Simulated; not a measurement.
# BPd5: a trial structure relaxed

The task: take a trial cell of BPd5 to zero force and stress.

Program: an electronic-structure code. Level of theory: DFT PBE, scalar-relativistic, plane waves, PAW. These are calculated values, not measurements.

1 further run of the same task is left out (it didn't finish).

## (1) The structure to begin with

Symmetry: P-43m, No. 215, cubic system. The conventional cell has a = 4.644 Å, b = 4.644 Å, c = 4.644 Å, α = 90.00°, β = 90.00°, γ = 90.00°. Around B (site symmetry -43m) lie 4 Pd at 1.63 Å. Pd (site symmetry -43m) has 4 Pd at 2.39 Å as nearest neighbours. Around Pd (site symmetry 3m) lie 1 B at 1.63 Å.

As a file:

```cif
data_structure
_symmetry_space_group_name_H-M 'P-43m'
_symmetry_Int_Tables_number 215
_cell_length_a 4.6442
_cell_length_b 4.6442
_cell_length_c 4.6442
_cell_angle_alpha 90.000
_cell_angle_beta 90.000
_cell_angle_gamma 90.000
_cell_volume 100.17
loop_
_atom_site_label
_atom_site_type_symbol
_atom_site_symmetry_multiplicity
_atom_site_Wyckoff_symbol
_atom_site_fract_x
_atom_site_fract_y
_atom_site_fract_z
_atom_site_occupancy
B1 B 1 a 0.00000 0.00000 0.00000 1
Pd1 Pd 1 b 0.50000 0.50000 0.50000 1
Pd2 Pd 4 e 0.20251 0.20251 0.20251 1
```

Recipe of the guess: random cell by space group and Wyckoff sites (P-43m, No. 215). Its size is a rough estimate.

## (2) Probe: one point on a coarse mesh

input.yaml

```yaml
crystal:
  lattice:
    - [4.64418724, 0.0, 0.0]
    - [0.0, 4.64418724, 0.0]
    - [0.0, 0.0, 4.64418724]
  atoms:
    - { symbol: B, position: [0.0, 0.0, 0.0] }
    - { symbol: Pd, position: [0.5, 0.5, 0.5] }
    - { symbol: Pd, position: [0.20251468, 0.20251468, 0.20251468] }
    - { symbol: Pd, position: [0.79748532, 0.79748532, 0.20251468] }
    - { symbol: Pd, position: [0.79748532, 0.20251468, 0.79748532] }
    - { symbol: Pd, position: [0.20251468, 0.79748532, 0.79748532] }
basis:
  ecutwfc: 420
kpoints:
  mp_grid: { grid: [4, 4, 4] }
hamiltonian:
  xc: pbe
scf:
  occupations: { method: gaussian, width: 0.1 }
  lower_state_search: "off"
output:
  forces: true
  stress: true
  eigenvalues: true
```

The run is started by

```console
$ dft run input.yaml --threads 1 --pin off --max-ram 2560MiB --backend cpu --events-out ev --progress --plain --runs-dir out
```

The program printed (excerpt; [...] marks lines left out):

```text
[...]
SCF converged after 8 iterations
Free energy (F): -35010.311792 eV
[...]
E sigma→0 (E₀):  -35010.303242 eV
Entropy (-TS):   -0.017102 eV (-2.850 meV/atom)
Fermi energy:    14.161816 eV
[...]
--- Forces (eV/Å), atoms counted from 1 ---
  atom   1  B     -0.00000000     0.00000000    -0.00000000
  atom   2  Pd    -0.00000000    -0.00000000    -0.00000000
  atom   3  Pd     5.63726386     5.63726386     5.63726386
  atom   4  Pd    -5.63726386    -5.63726386     5.63726386
  atom   5  Pd    -5.63726386     5.63726386    -5.63726386
  atom   6  Pd     5.63726386    -5.63726386    -5.63726386
[...]
--- Stress (GPa, compression-positive) ---
       45.619594       0.000000       0.000000
       -0.000000      45.619594       0.000000
       -0.000000       0.000000      45.619594
  P = ⅓ Tr σ = 45.6196 GPa (456.196 kbar)
--- Band table (eV; the first three rows and the last of 10) ---
[...]
```

It took 4.2 s on 1 thread of Arm Neoverse V2, shared host; peak memory 0.31 GiB.

Read-out: pressure 45.6 GPa, largest force 9.76 eV/Å, gap on this mesh none (metal). A guess like this is first relaxed loosely on the coarse mesh.

## (3) Coarse relaxation

Changes to input.yaml since step 2:

```diff
@@ -25 +25,6 @@
   eigenvalues: true
+relax:
+  adjacent_minimum: "off"
+  f_tol: 0.04
+  max_steps: 70
+  cell: { stress_tol: 0.4 }
```

The run is started by

```console
$ dft run input.yaml --threads 1 --pin off --max-ram 2560MiB --backend cpu --events-out ev --progress --plain --runs-dir out
```

The program printed:

```text
Warning: RAYON_NUM_THREADS=1 ignored (pool sized by the plan → 1); use --threads N
Engine: dft, aarch64-unknown-linux-gnu
Pseudopotentials: kind: paw
Pseudopotential: B, paw, valence charge 3, recommended cutoff 420 eV (normal), B.paw
Pseudopotential: Pd, paw, valence charge 18, recommended cutoff 420 eV (normal), Pd.paw
Functional definition: PBE
  parameter kappa = 0.804
  parameter beta = 0.06672455060314922
  exchange = pbe_x(kappa = kappa, mu = beta*pi^2/3)
  correlation = pbe_c(beta = beta)
Crystal: 6 atoms, lattice volume = 100.168 Å³
Basis set: ecut = 420 eV, 1935 PW (Γ), exchange–correlation on 64×64×64 points (8 copies of the dense FFT grid, shifted against one another)
Bands: 56, of which v1, the nominal top of the filled ones, is band 47 counted from 1 (46 counted from 0)
Symmetry: 24 space group operations
Space group: P-43m (ITA 215), of the structure as read, at distance tolerance 4.6e-5 Å
k-points: 10 of 64 (time reversal used)
Non-local potential: B, projectors of the file, l = 0: 2, l = 1: 2, l = 2: 1
Non-local potential: Pd, projectors of the file, l = 0: 2, l = 1: 2, l = 2: 2, l = 3: 1
PAW form: soft (Blöchl's): semilocal exchange-correlation on the pseudo side does not see the compensation charge
PAW one-centre angular grid: B, 110 points (default); XC on 64 Gauss nodes
PAW one-centre angular grid: Pd, 590 points (default); XC on 64 Gauss nodes
Initial density: superposition of atomic densities (neutral atoms: chi_scale 0, normalization atom), corrected by the library's trained network
Initial wavefunctions: pseudopotential atomic-orbital guess
Functional: x = pbe(κ = 0.804, μ = 0.2195149727645171), c = pbe(β = 0.06672455060314922)
SCF iter   1: F=—  HF=-35010.412837 eV  |F-HF|=—  |Δ(HF+E_count)|=         —  Δρ=1.92e-2  dr2=7.07e-1  ethr=1.77e-3  ⟨swp⟩=5.9  Hψ=2090  notcnv=0  defer=10
preconditioner: auto → Kerker (q_TF=auto, 2.695 Å⁻¹)  [metal: Δε(μ)=0.039 eV  Ē_g=8.213 eV  σ=0.100 eV  W_gap=0.22  n_scr=26 (ndim 8)  ℏωp=27.0 eV  f_vac=0.000  D(μ)=1.82/eV (n_scr^D=6)]
SCF iter   2: F=—  HF=-35010.334652 eV  |F-HF|=—  |Δ(HF+E_count)|=   7.82e-2  Δρ=7.46e-3  dr2=1.57e-1  ethr=7.60e-4  ⟨swp⟩=2.0  Hψ=700  notcnv=0  defer=19
SCF iter   3: F=—  HF=-35010.313400 eV  |F-HF|=—  |Δ(HF+E_count)|=   2.13e-2  Δρ=1.90e-3  dr2=9.78e-3  ethr=1.69e-4  ⟨swp⟩=1.8  Hψ=548  notcnv=0  defer=19
SCF iter   4: F=—  HF=-35010.311853 eV  |F-HF|=—  |Δ(HF+E_count)|=   1.55e-3  Δρ=5.46e-4  dr2=5.88e-4  ethr=1.05e-5  ⟨swp⟩=2.0  Hψ=727  notcnv=0  defer=19
SCF iter   5: F=—  HF=-35010.311792 eV  |F-HF|=—  |Δ(HF+E_count)|=   6.05e-5  Δρ=2.06e-4  dr2=5.70e-5  ethr=6.32e-7  ⟨swp⟩=2.0  Hψ=722  notcnv=0  defer=19
SCF iter   6: F=—  HF=-35010.311792 eV  |F-HF|=—  |Δ(HF+E_count)|=   7.89e-7  Δρ=7.17e-5  dr2=5.91e-6  ethr=6.13e-8  ⟨swp⟩=2.2  Hψ=795  notcnv=0  defer=19
SCF iter   7: F=—  HF=-35010.311792 eV  |F-HF|=—  |Δ(HF+E_count)|=   8.94e-7  Δρ=2.64e-5  dr2=6.25e-7  ethr=6.35e-9  ⟨swp⟩=2.1  Hψ=768  notcnv=0  defer=19
SCF iter   8: F=-35010.311792 eV  HF=-35010.311792 eV  |F-HF|=1.25e-8  |Δ(HF+E_count)|=   2.36e-8  Δρ=7.42e-6  dr2=6.32e-8  ethr=1.08e-10  ⟨swp⟩=10.5  Hψ=2435  notcnv=0
SCF 1 converged in 8 iterations: F = -35010.311792 eV  dr2 = 6.32e-8
relax step   1: F+E_penalty+E_count = -35010.31179246 eV  Δ(F+E_penalty+E_count) = +0.000e0 eV  max|allowed force component| = 5.637e0 eV/Å  Δτ_max = 0.0000 Å  P = +45.620 GPa  Ω = 100.168 Å³  (8 SCF iters, dr2 threshold 1.00e-7 eV, accepted)
Crystal: 6 atoms, lattice volume = 115.609 Å³
Basis set: ecut = 420 eV, 2301 PW (Γ), exchange–correlation on 64×64×64 points (8 copies of the dense FFT grid, shifted against one another)
Initial density: handed on by an earlier stage of this run
Initial wavefunctions: those handed on with the density
iter 1 solved again at ethr=1.52e-3 eV; its pass at ethr=3.10e-3 eV (dr2=1.41e0 eV) is discarded
SCF iter   1: F=—  HF=-35014.356176 eV  |F-HF|=—  |Δ(HF+E_count)|=         —  Δρ=2.80e-2  dr2=1.41e0  ethr=1.52e-3  ⟨swp⟩=1.5  Hψ=2846  notcnv=0
preconditioner: auto → Resta (q_TF=auto, 2.631 Å⁻¹)  ε∞=13.1  [insulator: Δε(μ)=0.126 eV  Ē_g=7.217 eV  σ=0.100 eV  W_gap=0.55  n_scr=32 (ndim 8)  ℏωp=25.1 eV  f_vac=0.000  D(μ)=2.05/eV (n_scr^D=6)  ε∞_Penn≈13.1]
SCF iter   2: F=—  HF=-35014.123228 eV  |F-HF|=—  |Δ(HF+E_count)|=   2.33e-1  Δρ=1.47e-2  dr2=4.06e-1  ethr=1.52e-3  ⟨swp⟩=2.0  Hψ=917  notcnv=0
preconditioner: auto → Kerker (q_TF=auto, 2.631 Å⁻¹)  [metal: Δε(μ)=0.080 eV  Ē_g=7.172 eV  σ=0.100 eV  W_gap=0.37  n_scr=32 (ndim 8)  ℏωp=25.1 eV  f_vac=0.000  D(μ)=2.53/eV (n_scr^D=18)]
SCF iter   3: F=—  HF=-35014.034508 eV  |F-HF|=—  |Δ(HF+E_count)|=   8.87e-2  Δρ=2.04e-3  dr2=4.56e-3  ethr=4.36e-4  ⟨swp⟩=2.1  Hψ=986  notcnv=0  defer=23
SCF iter   4: F=—  HF=-35014.034336 eV  |F-HF|=—  |Δ(HF+E_count)|=   1.72e-4  Δρ=6.35e-4  dr2=4.33e-4  ethr=4.90e-6  ⟨swp⟩=2.0  Hψ=778  notcnv=0  defer=23
SCF iter   5: F=—  HF=-35014.034598 eV  |F-HF|=—  |Δ(HF+E_count)|=   2.62e-4  Δρ=2.59e-4  dr2=1.29e-4  ethr=4.65e-7  ⟨swp⟩=2.6  Hψ=946  notcnv=0  defer=23
SCF iter   6: F=—  HF=-35014.034622 eV  |F-HF|=—  |Δ(HF+E_count)|=   2.40e-5  Δρ=9.01e-5  dr2=9.78e-6  ethr=1.39e-7  ⟨swp⟩=2.0  Hψ=741  notcnv=0  defer=23
SCF iter   7: F=-35014.034622 eV  HF=-35014.034622 eV  |F-HF|=7.25e-8  |Δ(HF+E_count)|=   4.53e-7  Δρ=2.31e-5  dr2=3.99e-7  ethr=6.45e-10  ⟨swp⟩=8.9  Hψ=2636  notcnv=0
SCF 2 converged in 7 iterations: F = -35014.034622 eV  dr2 = 3.99e-7
relax step   2: F+E_penalty+E_count = -35014.03462201 eV  Δ(F+E_penalty+E_count) = -3.723e0 eV  max|allowed force component| = 2.295e0 eV/Å  Δτ_max = 0.0372 Å  P = +14.790 GPa  Ω = 115.609 Å³  energy of the carried Pulay correction = -9.987e-3 eV  (7 SCF iters, dr2 threshold 6.00e-7 eV, accepted)
Crystal: 6 atoms, lattice volume = 122.561 Å³
Basis set: ecut = 420 eV, 2373 PW (Γ), exchange–correlation on 64×64×64 points (8 copies of the dense FFT grid, shifted against one another)
iter 1 solved again at ethr=3.57e-4 eV; its pass at ethr=3.10e-3 eV (dr2=3.32e-1 eV) is discarded
SCF iter   1: F=—  HF=-35014.994615 eV  |F-HF|=—  |Δ(HF+E_count)|=         —  Δρ=1.67e-2  dr2=3.42e-1  ethr=3.57e-4  ⟨swp⟩=1.4  Hψ=2425  notcnv=0
preconditioner: auto → Kerker (q_TF=auto, 2.606 Å⁻¹)  [metal: Δε(μ)=0.064 eV  Ē_g=6.723 eV  σ=0.100 eV  W_gap=0.33  n_scr=32 (ndim 8)  ℏωp=24.4 eV  f_vac=0.000  D(μ)=3.31/eV (n_scr^D=26)]
SCF iter   2: F=—  HF=-35014.938794 eV  |F-HF|=—  |Δ(HF+E_count)|=   5.58e-2  Δρ=8.86e-3  dr2=1.12e-1  ethr=3.57e-4  ⟨swp⟩=2.0  Hψ=865  notcnv=0
SCF iter   3: F=—  HF=-35014.913244 eV  |F-HF|=—  |Δ(HF+E_count)|=   2.55e-2  Δρ=1.13e-3  dr2=1.97e-3  ethr=1.20e-4  ⟨swp⟩=2.0  Hψ=911  notcnv=0
SCF iter   4: F=—  HF=-35014.912969 eV  |F-HF|=—  |Δ(HF+E_count)|=   2.76e-4  Δρ=2.73e-4  dr2=9.54e-5  ethr=2.11e-6  ⟨swp⟩=2.9  Hψ=1081  notcnv=0
SCF iter   5: F=—  HF=-35014.912766 eV  |F-HF|=—  |Δ(HF+E_count)|=   2.03e-4  Δρ=1.09e-4  dr2=2.21e-5  ethr=1.03e-7  ⟨swp⟩=2.7  Hψ=820  notcnv=0
SCF iter   6: F=—  HF=-35014.912771 eV  |F-HF|=—  |Δ(HF+E_count)|=   4.81e-6  Δρ=3.97e-5  dr2=1.92e-6  ethr=2.38e-8  ⟨swp⟩=2.0  Hψ=717  notcnv=0
SCF iter   7: F=-35014.912771 eV  HF=-35014.912771 eV  |F-HF|=1.15e-8  |Δ(HF+E_count)|=   2.88e-7  Δρ=1.22e-5  dr2=1.14e-7  ethr=6.45e-10  ⟨swp⟩=8.0  Hψ=2204  notcnv=0
SCF 3 converged in 7 iterations: F = -35014.912771 eV  dr2 = 1.14e-7
relax step   3: F+E_penalty+E_count = -35014.91277095 eV  Δ(F+E_penalty+E_count) = -8.781e-1 eV  max|allowed force component| = 7.289e-1 eV/Å  Δτ_max = 0.0438 Å  P = +4.927 GPa  Ω = 122.561 Å³  energy of the carried Pulay correction = -1.403e-2 eV  (7 SCF iters, dr2 threshold 6.00e-7 eV, accepted)
[... 12 lines left out ...]
relax step   4: F+E_penalty+E_count = -35015.04811636 eV  Δ(F+E_penalty+E_count) = -1.353e-1 eV  max|allowed force component| = 1.742e-1 eV/Å  Δτ_max = 0.0197 Å  P = +0.968 GPa  Ω = 126.612 Å³  energy of the carried Pulay correction = -1.628e-2 eV  (7 SCF iters, dr2 threshold 6.00e-7 eV, accepted)
[... 11 lines left out ...]
relax step   5: F+E_penalty+E_count = -35015.05552970 eV  Δ(F+E_penalty+E_count) = -7.413e-3 eV  max|allowed force component| = 3.010e-2 eV/Å  Δτ_max = 0.0100 Å  P = +0.072 GPa  Ω = 127.389 Å³  energy of the carried Pulay correction = -1.670e-2 eV  (6 SCF iters, dr2 threshold 6.00e-7 eV, accepted)
[... 11 lines left out ...]
relax step   6: F+E_penalty+E_count = -35015.09496865 eV  Δ(F+E_penalty+E_count) = -3.944e-2 eV  max|allowed force component| = 3.017e-2 eV/Å  Δτ_max = 0.0000 Å  P = +0.724 GPa  Ω = 127.389 Å³  stress off target by 7.24e-1 GPa  SCF on the basis re-selected at this cell (its energy is not comparable with the rows above)  (6 SCF iters)
[... 11 lines left out ...]
relax step   7: F+E_penalty+E_count = -35015.09817852 eV  Δ(F+E_penalty+E_count) = -3.210e-3 eV  max|allowed force component| = 2.231e-3 eV/Å  Δτ_max = 0.0036 Å  P = +0.154 GPa  Ω = 128.608 Å³  energy of the carried Pulay correction = -5.406e-4 eV  (6 SCF iters, dr2 threshold 6.00e-7 eV, accepted)
iter 1 solved again at ethr=1.51e-7 eV; its pass at ethr=3.10e-3 eV (dr2=1.41e-4 eV) is discarded
SCF iter   1: F=—  HF=-35015.098468 eV  |F-HF|=—  |Δ(HF+E_count)|=         —  Δρ=7.48e-5  dr2=3.56e-7  ethr=1.51e-7  ⟨swp⟩=3.0  Hψ=3409  notcnv=0
preconditioner: auto → Kerker (q_TF=auto, 2.585 Å⁻¹)  [metal: Δε(μ)=0.027 eV  Ē_g=6.330 eV  σ=0.100 eV  W_gap=0.15  n_scr=32 (ndim 8)  ℏωp=23.8 eV  f_vac=0.003  D(μ)=4.60/eV (n_scr^D=32)]
SCF iter   2: F=—  HF=-35015.098581 eV  |F-HF|=—  |Δ(HF+E_count)|=   1.13e-4  Δρ=3.82e-5  dr2=1.37e-7  ethr=3.82e-10  ⟨swp⟩=2.2  Hψ=889  notcnv=0
SCF iter   3: F=—  HF=-35015.098604 eV  |F-HF|=—  |Δ(HF+E_count)|=   2.26e-5  Δρ=2.52e-6  dr2=1.41e-8  ethr=1.47e-10  ⟨swp⟩=2.2  Hψ=741  notcnv=0
iter 4 did not close the SCF: its close was put off for the readings that it lacked (scf_convergence_deferred on its scf_iter line)
SCF iter   4: F=-35015.098604 eV  HF=-35015.098604 eV  |F-HF|=1.11e-8  |Δ(HF+E_count)|=   5.48e-9  Δρ=1.29e-6  dr2=2.37e-9  ethr=1.52e-11  ⟨swp⟩=2.0  Hψ=783  notcnv=0
iter 5 did not close the SCF: its close was put off for the readings that it lacked (scf_convergence_deferred on its scf_iter line)
SCF iter   5: F=-35015.098604 eV  HF=-35015.098604 eV  |F-HF|=1.46e-11  |Δ(HF+E_count)|=   1.18e-8  Δρ=1.68e-7  dr2=5.04e-11  ethr=2.55e-12  ⟨swp⟩=2.0  Hψ=822  notcnv=0
SCF iter   6: F=-35015.098604 eV  HF=-35015.098604 eV  |F-HF|=7.28e-12  |Δ(HF+E_count)|=  1.46e-11  Δρ=4.48e-8  dr2=2.68e-12  ethr=1.00e-12  ⟨swp⟩=2.0  Hψ=1418  notcnv=0
SCF 8 converged in 6 iterations: F = -35015.098604 eV  dr2 = 2.68e-12
relax step   8: F+E_penalty+E_count = -35015.09860383 eV  Δ(F+E_penalty+E_count) = -4.253e-4 eV  max|allowed force component| = 2.167e-3 eV/Å  Δτ_max = 0.0000 Å  P = +0.147 GPa  Ω = 128.608 Å³  stress off target by 1.47e-1 GPa  SCF on the basis re-selected at this cell (its energy is not comparable with the rows above)  (6 SCF iters)
basis re-selected at this cell: Δ(F+E_penalty+E_count) = -4.253e-4 eV, ΔP = -0.007 GPa vs the last step (what re-selecting the basis moved, of the pressure what is left beyond the Pulay correction that the steps carried, after the strain that the cell walked since its last selection, with what the two solves' SCF thresholds leave and, on support functions, any second-order correction that the steps lacked; it is no measure of the basis error at this ecutwfc). This SCF's stress stands 1.47e-1 GPa from its target on what of the cell is left free (relax.cell.stress_tol is 4.00e-1 GPa) and its largest allowed force component is 2.17e-3 eV/Å (relax.f_tol is 4.00e-2 eV/Å): within both
SCF converged after 6 iterations
Free energy (F): -35015.098604 eV
Harris-Foulkes:  -35015.098604 eV  (|F-HF|=7.28e-12)
Internal energy: -35015.075584 eV  (E = F + TS)
E sigma→0 (E₀):  -35015.087094 eV
Entropy (-TS):   -0.023020 eV (-3.837 meV/atom)
Fermi energy:    9.719336 eV
--- Per-component energies (eV) ---
  E_band       = -1516.299641
  E_kinetic    = 2619.807789
  E_local      = -13274.190354  (includes V_loc(G=0)·N_el)
  E_nonlocal   = 1107.395336
  E_hartree    = 5388.590804
  E_xc         = -867.394538
  E_vxc        = -1084.590584  (∫ρ·V_xc dr)
  E_paw        = -18837.410116  (= ΣΔE_a)
  E_vpaw       = -1661.904393  (= ΣTr[D̂ρ^β])
  E_aug_tail   = 0.001064  (compensation charges beyond the density's cutoff)
  E_ewald      = -11151.875569
  E_smearing   = -0.023020  (= −TS)
  E_closure    = -0.000000  (closes the sum)
  Σ components = -35015.098604   (vs F -35015.098604, Δ=0.00e0)
--- Forces (eV/Å), atoms counted from 1 ---
  atom   1  B      0.00000000     0.00000000    -0.00000000
  atom   2  Pd     0.00000000    -0.00000000     0.00000000
  atom   3  Pd    -0.00216678    -0.00216678    -0.00216678
  atom   4  Pd     0.00216678     0.00216678    -0.00216678
  atom   5  Pd     0.00216678    -0.00216678     0.00216678
  atom   6  Pd    -0.00216678     0.00216678     0.00216678
  max |Σ_I F_I| component: 2.99e-17 eV/Å
--- Stress (GPa, compression-positive) ---
        0.147142       0.000000      -0.000000
        0.000000       0.147142       0.000000
       -0.000000       0.000000       0.147142
  P = ⅓ Tr σ = 0.1471 GPa (1.471 kbar)
--- Band table (eV; the first three rows and the last of 10) ---
  k-point 0: bands = ["-73.7453", "-73.7364", "-73.7364", "-73.7364", "-73.4506", "-40.0065", "-39.9954", "-39.9954", "-39.9954", "-39.2868", "-39.2868", "-39.2784", "-39.2784", "-39.2784", "-39.2648", "-39.2648", "-39.2648", "-39.1909", "-39.1909", "-39.1909", "1.9872", "5.3258", "5.3258", "5.3258", "6.5350", "6.5452", "6.5452", "6.5452", "6.5804", "6.5804", "8.1405", "8.1405", "8.2935", "8.2935", "8.2935", "8.5982", "8.5982", "8.5982", "9.0620", "9.0620", "9.1418", "9.1520", "9.1520", "9.1520", "9.4720", "9.4720", "9.4720", "12.8475", "12.8475", "12.8475", "13.3094", "13.3094", "14.4428", "14.4428", "14.4428", "18.5529"]
  k-point 1: bands = ["-73.7440", "-73.7377", "-73.7364", "-73.7364", "-73.4506", "-40.0322", "-39.9952", "-39.9952", "-39.9681", "-39.2873", "-39.2859", "-39.2791", "-39.2789", "-39.2789", "-39.2665", "-39.2665", "-39.2657", "-39.1913", "-39.1888", "-39.1888", "2.0648", "5.1847", "5.2759", "5.2759", "6.5002", "6.7109", "6.7494", "6.8353", "6.8353", "7.0739", "7.9089", "7.9943", "8.0709", "8.2232", "8.2232", "8.4234", "8.5163", "8.5163", "8.6791", "8.9196", "8.9310", "9.0611", "9.0611", "9.3387", "9.3387", "9.5091", "9.6078", "11.7409", "12.8627", "12.8627", "13.4324", "13.7880", "14.5838", "14.5838", "16.3765", "17.3676"]
  k-point 2: bands = ["-73.7409", "-73.7408", "-73.7364", "-73.7364", "-73.4505", "-40.0444", "-39.9951", "-39.9951", "-39.9544", "-39.2878", "-39.2849", "-39.2797", "-39.2796", "-39.2796", "-39.2680", "-39.2680", "-39.2667", "-39.1917", "-39.1869", "-39.1869", "2.1464", "5.0686", "5.2358", "5.2358", "6.7153", "6.9325", "6.9348", "7.3356", "7.3356", "7.4620", "7.5192", "7.6750", "7.7798", "7.7798", "8.0073", "8.4868", "8.5120", "8.6285", "8.6285", "8.7792", "8.8079", "8.8836", "8.8836", "8.9718", "9.2648", "9.2648", "9.6939", "12.3982", "12.4894", "12.8831", "12.8831", "14.5935", "14.6080", "14.6080", "16.1217", "19.0079"]
  k-point 9: bands = ["-73.7445", "-73.7367", "-73.7367", "-73.7367", "-73.4506", "-40.0068", "-39.9954", "-39.9954", "-39.9954", "-39.2892", "-39.2892", "-39.2892", "-39.2753", "-39.2753", "-39.2615", "-39.2615", "-39.2615", "-39.1911", "-39.1911", "-39.1911", "2.2038", "5.3830", "5.3830", "5.3830", "6.8237", "6.8237", "6.8331", "6.8331", "6.8331", "7.6922", "7.6922", "7.6922", "8.3030", "8.3030", "8.3030", "8.4182", "8.7715", "8.7715", "8.7715", "8.9476", "8.9476", "9.1398", "9.1398", "9.1398", "9.1937", "9.1937", "10.5771", "10.5771", "10.5771", "11.4099", "12.0948", "12.0948", "12.0948", "17.7573", "17.7573", "17.7573"]
--- Relaxed structure (6 steps of the walk, 6 accepted, 2 SCFs on fresh bases) ---
  F+E_penalty+E_count = -35015.09860383 eV   max|allowed force component| = 2.167e-3 eV/Å   (the final SCF, on the basis selected at the relaxed cell)
  cell:  # Å, volume = 128.6080 Å³
    - [5.047650505827685, -2.567906592516314e-34, 4.590135509279316e-33]
    - [2.8888949165808546e-34, 5.047650505827685, 9.228416792011909e-33]
    - [4.590135219033651e-33, 6.885201736095107e-33, 5.047650505827685]
  atoms:
    - { symbol: B, position: [3.8908931260255936e-19, -1.711992975451259e-19, -4.669071751230694e-20] }
    - { symbol: Pd, position: [0.5, 0.5, 0.5] }
    - { symbol: Pd, position: [0.21583550260168557, 0.21583550260168557, 0.21583550260168557] }
    - { symbol: Pd, position: [0.7841644973983145, 0.7841644973983145, 0.21583550260168557] }
    - { symbol: Pd, position: [0.7841644973983145, 0.21583550260168557, 0.7841644973983145] }
    - { symbol: Pd, position: [0.21583550260168557, 0.7841644973983145, 0.7841644973983145] }
```

Run time: 42 s. Hardware: 1 thread of Arm Neoverse V2, shared host; peak memory 0.35 GiB.

The steps of the relaxation:

| step | energy from step 1 (eV/cell) | largest force component (eV/Å) | pressure (GPa) | volume (Å³) |
| --- | --- | --- | --- | --- |
| 1 | 0.0000 | 5.6373 | 45.62 | 100.17 |
| 2 | -3.7228 | 2.2952 | 14.79 | 115.61 |
| 3 | -4.6010 | 0.7289 | 4.93 | 122.56 |
| 4 | -4.7363 | 0.1742 | 0.97 | 126.61 |
| 5 | -4.7437 | 0.0301 | 0.07 | 127.39 |
| 6 | -4.7832 | 0.0302 | 0.72 | 127.39 |
| 7 | -4.7864 | 0.0022 | 0.15 | 128.61 |
| 8 | -4.7868 | 0.0022 | 0.15 | 128.61 |

Step 1 is the start. Steps 6, 8 each repeat the geometry before them on a plane-wave basis chosen anew, so the energy can jump there without any move.

|  | before | after | change |
| --- | --- | --- | --- |
| a (Å) | 4.644 | 5.048 | +8.7 % |
| b (Å) | 4.644 | 5.048 | +8.7 % |
| c (Å) | 4.644 | 5.048 | +8.7 % |
| volume (Å³/atom) | 16.69 | 21.43 | +28.4 % |
| shortest distance (Å) | 1.629 | 1.887 | +15.8 % |
| space group (0.01 Å) | P-43m | P-43m | same |

The run keeps the 24 symmetry operations of the start, so it could not have lowered the symmetry.

[end of part 1 of 2]
